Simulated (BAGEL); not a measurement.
# CH3BF2S (SMILES BSC(F)F) at HF/STO-3G (density fitting with qzvpp-jkfit)

Aim: the vertical ionisation energy of CH3BF2S at HF/STO-3G (density fitting with qzvpp-jkfit), from 2 runs. 

Program for the calculation: BAGEL 1.2.2.

## Step 1: The molecule

CH3BF2S: 8 atoms, total charge 0, spin state singlet. SMILES: `BSC(F)F`. The shape is that of a GFN2-xTB optimisation. This is one conformer, not always the lowest.

Bond lengths: B1–S2 1.749 Å, S2–C3 1.846 Å, C3–F4 1.338 Å, C3–F5 1.344 Å, B1–H6 1.166 Å, B1–H7 1.164 Å, C3–H8 1.099 Å. Angles: B1–S2–C3 101.3°, S2–C3–F4 110.0°, S2–C3–F5 110.7°, F4–C3–F5 107.1°, S2–B1–H6 120.1°, S2–B1–H7 116.4°, S2–C3–H8 111.1°, F4–C3–H8 109.0°, F5–C3–H8 108.8°, H6–B1–H7 123.5°.

## Step 2: The energy at HF/STO-3G (density fitting with qzvpp-jkfit)

File input.json:

```json
{ "bagel": [

{
  "title": "molecule",
  "basis": "sto-3g",
  "df_basis": "qzvpp-jkfit",
  "angstrom": "true",
  "geometry": [
    { "atom": "B", "xyz": [      -0.480510,       1.504240,      -0.202940 ] },
    { "atom": "S", "xyz": [       0.695110,       0.627570,       0.749790 ] },
    { "atom": "C", "xyz": [       0.365350,      -1.110430,       0.221870 ] },
    { "atom": "F", "xyz": [       1.128650,      -1.955040,       0.925480 ] },
    { "atom": "F", "xyz": [       0.677820,      -1.280120,      -1.074240 ] },
    { "atom": "H", "xyz": [      -1.215410,       0.927050,      -0.899610 ] },
    { "atom": "H", "xyz": [      -0.479540,       2.662310,      -0.089520 ] },
    { "atom": "H", "xyz": [      -0.691480,      -1.375590,       0.369160 ] }
  ]
},

{
  "title": "hf"
},

{
  "title": "print",
  "file": "orbitals.molden",
  "orbitals": "true"
}

]}
```

Launch:

```console
$ BAGEL_NUM_THREADS=1 BAGEL input.json > input.out
```

Output:

```text
* using 1 threads per process

  ===============================================================
  ===============================================================

  *** Geometry ***

  { "atom" : "B", "xyz" : [     -0.908032,      2.842602,     -0.383501 ] },
  { "atom" : "S", "xyz" : [      1.313568,      1.185935,      1.416898 ] },
  { "atom" : "C", "xyz" : [      0.690411,     -2.098409,      0.419274 ] },
  { "atom" : "F", "xyz" : [      2.132839,     -3.694490,      1.748904 ] },
  { "atom" : "F", "xyz" : [      1.280894,     -2.419076,     -2.030019 ] },
  { "atom" : "H", "xyz" : [     -2.296792,      1.751871,     -1.700017 ] },
  { "atom" : "H", "xyz" : [     -0.906199,      5.031037,     -0.169168 ] },
  { "atom" : "H", "xyz" : [     -1.306708,     -2.599488,      0.697611 ] },

  Number of auxiliary basis functions:      486

  Since a DF basis is specified, we compute 2- and 3-index integrals:
    o Being stored without compression. Storage requirement is 0.004 GB

  Number of basis functions:       32
  Number of electrons      :       48

    * METHOD: MOLECULE                             0.17

  *** RHF ***

  === Nuclear Repulsion ===
   222.0574744093

      * DIIS with orbital gradients will be used.

  === RHF iteration (sto-3g) ===
      0       -652.62074922          0.02303375           0.02
      1       -652.77731731          0.00711159           0.02
      2       -652.79180573          0.00119813           0.02
      3       -652.79278638          0.00017035           0.02
      4       -652.79280733          0.00004068           0.02
      5       -652.79280861          0.00000810           0.02
      6       -652.79280867          0.00000249           0.02
      7       -652.79280867          0.00000067           0.02
      8       -652.79280867          0.00000015           0.02
      9       -652.79280867          0.00000003           0.02
     10       -652.79280867          0.00000001           0.02
     11       -652.79280867          0.00000000           0.02
    * SCF iteration converged.

    * Permanent dipole moment:
           (    0.373625,    -0.021299,    -0.100737) a.u.

    * METHOD: HF                                   0.36

    * METHOD: PRINT                                0.00

  ===============================================================
```

It took 0.71 s on 1 thread of Arm Neoverse V2, shared host.

## Step 3: The doublet cation at the same level

File calc.json:

```json
{ "bagel": [

{
  "title": "molecule",
  "basis": "sto-3g",
  "df_basis": "qzvpp-jkfit",
  "angstrom": true,
  "geometry": [
    { "atom": "B", "xyz": [      -0.480510,       1.504240,      -0.202940 ] },
    { "atom": "S", "xyz": [       0.695110,       0.627570,       0.749790 ] },
    { "atom": "C", "xyz": [       0.365350,      -1.110430,       0.221870 ] },
    { "atom": "F", "xyz": [       1.128650,      -1.955040,       0.925480 ] },
    { "atom": "F", "xyz": [       0.677820,      -1.280120,      -1.074240 ] },
    { "atom": "H", "xyz": [      -1.215410,       0.927050,      -0.899610 ] },
    { "atom": "H", "xyz": [      -0.479540,       2.662310,      -0.089520 ] },
    { "atom": "H", "xyz": [      -0.691480,      -1.375590,       0.369160 ] }
  ]
},

{ "title": "uhf", "charge": 1, "nopen": 1 },

{ "title": "print", "file": "orbitals.molden", "orbitals": true }

]}
```

Launch:

```console
$ BAGEL_NUM_THREADS=1 BAGEL calc.json > calc.out
```

Output:

```text
* using 1 threads per process

  ===============================================================
  ===============================================================

  *** Geometry ***

  { "atom" : "B", "xyz" : [     -0.908032,      2.842602,     -0.383501 ] },
  { "atom" : "S", "xyz" : [      1.313568,      1.185935,      1.416898 ] },
  { "atom" : "C", "xyz" : [      0.690411,     -2.098409,      0.419274 ] },
  { "atom" : "F", "xyz" : [      2.132839,     -3.694490,      1.748904 ] },
  { "atom" : "F", "xyz" : [      1.280894,     -2.419076,     -2.030019 ] },
  { "atom" : "H", "xyz" : [     -2.296792,      1.751871,     -1.700017 ] },
  { "atom" : "H", "xyz" : [     -0.906199,      5.031037,     -0.169168 ] },
  { "atom" : "H", "xyz" : [     -1.306708,     -2.599488,      0.697611 ] },

  Number of auxiliary basis functions:      486

  Since a DF basis is specified, we compute 2- and 3-index integrals:
    o Being stored without compression. Storage requirement is 0.004 GB

  Number of basis functions:       32
  Number of electrons      :       48

    * METHOD: MOLECULE                             0.16

  *** Open-shell HF ***

  === Nuclear Repulsion ===
   222.0574744093

      * DIIS with orbital gradients will be used.

  === UHF iteration (sto-3g) ===
      0       -652.30598247          0.04954342           0.05
      1       -652.49631428          0.01638898           0.05
      2       -652.51537813          0.00557037           0.04
      3       -652.51810221          0.00146123           0.04
      4       -652.51900367          0.00055661           0.05
      5       -652.51927219          0.00041612           0.05
      6       -652.51952276          0.00027985           0.05
      7       -652.51966886          0.00017341           0.05
      8       -652.51971849          0.00011833           0.05
      9       -652.51974742          0.00003767           0.05
     10       -652.51974901          0.00001086           0.05
     11       -652.51974910          0.00000390           0.05
     12       -652.51974913          0.00000175           0.05
     13       -652.51974913          0.00000081           0.05
     14       -652.51974913          0.00000051           0.05
     15       -652.51974913          0.00000036           0.05
     16       -652.51974914          0.00000029           0.05
     17       -652.51974914          0.00000021           0.05
     18       -652.51974914          0.00000009           0.05
     19       -652.51974914          0.00000004           0.05
     20       -652.51974914          0.00000001           0.04
     21       -652.51974914          0.00000001           0.05
    * SCF iteration converged.

    * S^2 (UHF) is 0.7567

    * Permanent dipole moment:
           (    0.787229,    -1.475730,    -0.302569) a.u.

    * METHOD: UHF                                  1.11

    * METHOD: PRINT                                0.00

  ===============================================================
```

Run time: 1.4 s. Hardware: 1 thread of Arm Neoverse V2, shared host.

## Step 4: What came out

Level: HF/STO-3G (density fitting with qzvpp-jkfit).

| quantity | value |
| --- | --- |
| singlet CH3BF2S: total energy | -652.79281 Eh |
| singlet CH3BF2S: dipole moment | 0.99 D |
| singlet CH3BF2S: HOMO energy | -8.64 eV |
| singlet CH3BF2S: LUMO energy | 6.85 eV |
| singlet CH3BF2S: HOMO–LUMO gap | 15.49 eV |
| doublet cation: total energy | -652.51975 Eh |
| doublet cation: ⟨S²⟩ | 0.757 |
| vertical ionisation energy (to the doublet cation) | 7.430 eV |

The vertical ionisation energy comes to 7.43 eV (171 kcal/mol). The negative HOMO energy of the first species, 8.64 eV, lies 1.21 eV above that difference. In a minimal basis such a difference can be off by several eV, whatever the method.
